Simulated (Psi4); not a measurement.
# CoF2 (SMILES [F][Co][F]) at UPBE/def2-SVP (sweep point 4)

What is the vertical quartet–doublet gap of CoF2 at UPBE/def2-SVP (sweep point 4)? The job is set up through a Python script.

Program for the calculation: Psi4 1.11.

4 further runs of the same task are left out: 4 set aside as unsound or not needed.

## 1. The molecule

CoF2 has 3 atoms, charge 0, and is taken as a quartet. SMILES: `[F][Co][F]`. Geometry: a GFN2-xTB relaxation, a rough one for these elements and not checked as a minimum.

Bond lengths: Co1–F2 1.616 Å, Co1–F3 1.617 Å. Angles: F2–Co1–F3 180.0°.

## 2. A single-point energy at UPBE/def2-SVP (sweep point 4)

Contents of job.py:

```python
import psi4

psi4.set_memory('1600 MB')
psi4.set_num_threads(1)
psi4.set_output_file('cof2.out', False)

geom = psi4.geometry("""
0 4
Co     0.000020     0.000010     0.000070
F     -0.015840    -0.019580     1.616250
F      0.015830     0.019570    -1.616320
symmetry c1
""")

psi4.set_options({
    'basis': 'def2-SVP',
    'reference': 'uks',
    'puream': True,
    'scf_type': 'pk',
    'dft_radial_points': 50,
    'dft_spherical_points': 194,
    'maxiter': 150,
})

E, wfn = psi4.energy('pbe', return_wfn=True)
print(f'total energy {E:.8f} hartree = {E * 27.211386:.5f} eV')
```

The run is started by

```bash
$ python job.py
```

cof2.out:

```text
[...]
  Running in c1 symmetry.
[...]
  Nuclear repulsion =  172.356981708475871
[...]
  Multiplicity = 4
[...]
  Nalpha       = 24
  Nbeta        = 21
[...]
    Number of basis functions: 59
[...]
   @UKS iter   1: -1575.89325341470476    4.64187e+00   5.70411e-02 DIIS/ADIIS
[...]
   @UKS iter  20: -1581.72016167820084   -1.53493e-08   4.98897e-07 DIIS
[...]
   @S^2 Observed:                3.758003260E+00
[...]
    Orbital Energies [Eh]
    ---------------------
    Alpha Occupied:
       1A   -276.193199     2A    -32.459368     3A    -28.195826
       4A    -28.195619     5A    -28.176257     6A    -24.250352
       7A    -24.250150     8A     -3.687117     9A     -2.432529
      10A     -2.420727    11A     -2.379428    12A     -1.048229
      13A     -1.026500    14A     -0.458008    15A     -0.424256
      16A     -0.415196    17A     -0.364147    18A     -0.363698
      19A     -0.359951    20A     -0.330802    21A     -0.292260
      22A     -0.270355    23A     -0.260834    24A     -0.246044
    Alpha Virtual:
      25A     -0.034073    26A      0.045562    27A      0.061930
[...]
  @UKS Final Energy: -1581.72016167820084
   => Energetics <=
    Nuclear Repulsion Energy =            172.3569817084758711
    One-Electron Energy =               -2536.6382086313360560
    Two-Electron Energy =                 862.4409384958380542
    DFT Exchange-Correlation Energy =     -79.8798732511786511
    Empirical Dispersion Energy =           0.0000000000000000
    VV10 Nonlocal Energy =                  0.0000000000000000
    Total Energy =                      -1581.7201616782008387
[...]
 Multipole Moments:
 ------------------------------------------------------------------------------------
     Multipole            Electronic (a.u.)      Nuclear  (a.u.)        Total (a.u.)
 ------------------------------------------------------------------------------------
 L = 1.  Multiply by 2.5417464519 to convert [e a0] to [Debye]
 Dipole X            :          0.0000133           -0.0000068            0.0000065
 Dipole Y            :          0.0000512           -0.0000197            0.0000314
 Dipole Z            :          0.0003871           -0.0000711            0.0003160
 Magnitude           :                                                    0.0003176
[...]
```

On the terminal:

```text
total energy -1581.72016168 hartree = -43040.79786 eV
```

Wall time 2.4 s (1 thread of AMD EPYC 9R45 (Zen 5), shared host); peak memory 0.27 GiB.

## 3. The doublet

Contents of calc.py:

```python
import psi4

psi4.set_memory('1600 MB')
psi4.set_num_threads(1)
psi4.core.set_output_file('psi4.out', False)

molecule = psi4.geometry("""
0 2
Co     0.000020     0.000010     0.000070
F     -0.015840    -0.019580     1.616250
F      0.015830     0.019570    -1.616320
units angstrom
symmetry c1
""")

psi4.set_options(dict(reference='uks', puream=True, scf_type='pk', dft_radial_points=50, dft_spherical_points=194, maxiter=150))

energy_value, wavefunction = psi4.energy("pbe/def2-SVP", return_wfn=True)
print('E =', round(energy_value, 9))
```

The run is started by

```bash
$ python calc.py
```

psi4.out:

```text
[...]
  Running in c1 symmetry.
[...]
  Nuclear repulsion =  172.356981708475871
[...]
  Multiplicity = 2
[...]
  Nalpha       = 23
  Nbeta        = 22
[...]
    Number of basis functions: 59
[...]
   @UKS iter   1: -1575.85302266704525    4.68210e+00   5.71909e-02 DIIS/ADIIS
[...]
   @UKS iter  35: -1581.69078098288924   -3.75690e-09   6.72518e-07 DIIS
[...]
   @S^2 Observed:                1.752346031E+00
[...]
    Orbital Energies [Eh]
    ---------------------
    Alpha Occupied:
       1A   -276.122727     2A    -32.370272     3A    -28.138139
       4A    -28.087061     5A    -28.087060     6A    -24.238950
       7A    -24.238749     8A     -3.589898     9A     -2.378511
      10A     -2.283513    11A     -2.283512    12A     -1.035699
      13A     -1.015094    14A     -0.429770    15A     -0.390798
      16A     -0.390797    17A     -0.353140    18A     -0.350067
      19A     -0.350067    20A     -0.221576    21A     -0.221575
      22A     -0.192537    23A     -0.192536
    Alpha Virtual:
      24A     -0.191514    25A     -0.005715    26A      0.089902
[...]
  @UKS Final Energy: -1581.69078098288924
   => Energetics <=
    Nuclear Repulsion Energy =            172.3569817084758711
    One-Electron Energy =               -2538.4962967016431321
    Two-Electron Energy =                 864.3826082971694404
    DFT Exchange-Correlation Energy =     -79.9340742868914589
    Empirical Dispersion Energy =           0.0000000000000000
    VV10 Nonlocal Energy =                  0.0000000000000000
    Total Energy =                      -1581.6907809828892368
[...]
 Multipole Moments:
 ------------------------------------------------------------------------------------
     Multipole            Electronic (a.u.)      Nuclear  (a.u.)        Total (a.u.)
 ------------------------------------------------------------------------------------
 L = 1.  Multiply by 2.5417464519 to convert [e a0] to [Debye]
 Dipole X            :          0.0000190           -0.0000068            0.0000122
 Dipole Y            :          0.0000553           -0.0000197            0.0000356
 Dipole Z            :          0.0004867           -0.0000711            0.0004156
 Magnitude           :                                                    0.0004173
[...]
```

The script printed:

```text
E = -1581.690780983
```

It took 3.3 s on 1 thread of AMD EPYC 9R45 (Zen 5), shared host; peak memory 0.27 GiB.

## 4. What came out

Level: UPBE/def2-SVP (sweep point 4).

| quantity | value |
| --- | --- |
| quartet: total energy | -1581.72016 Eh |
| quartet: dipole moment | 0.00 D |
| quartet: HOMO energy (highest over α and β) | -5.65 eV |
| quartet: LUMO energy (lowest over α and β) | -5.47 eV |
| quartet: ⟨S²⟩ | 3.758 |
| doublet: total energy | -1581.69078 Eh |
| doublet: dipole moment | 0.00 D |
| doublet: HOMO energy (highest over α and β) | -4.69 eV |
| doublet: ⟨S²⟩ | 1.752 |
| vertical energy of the doublet above the quartet | 0.799 eV |

In words: At this shape the doublet lies 0.80 eV (18.4 kcal/mol) above the quartet. ⟨S²⟩ (doublet) is 1.75 where a pure doublet has 0.75: the reference is spin-contaminated.
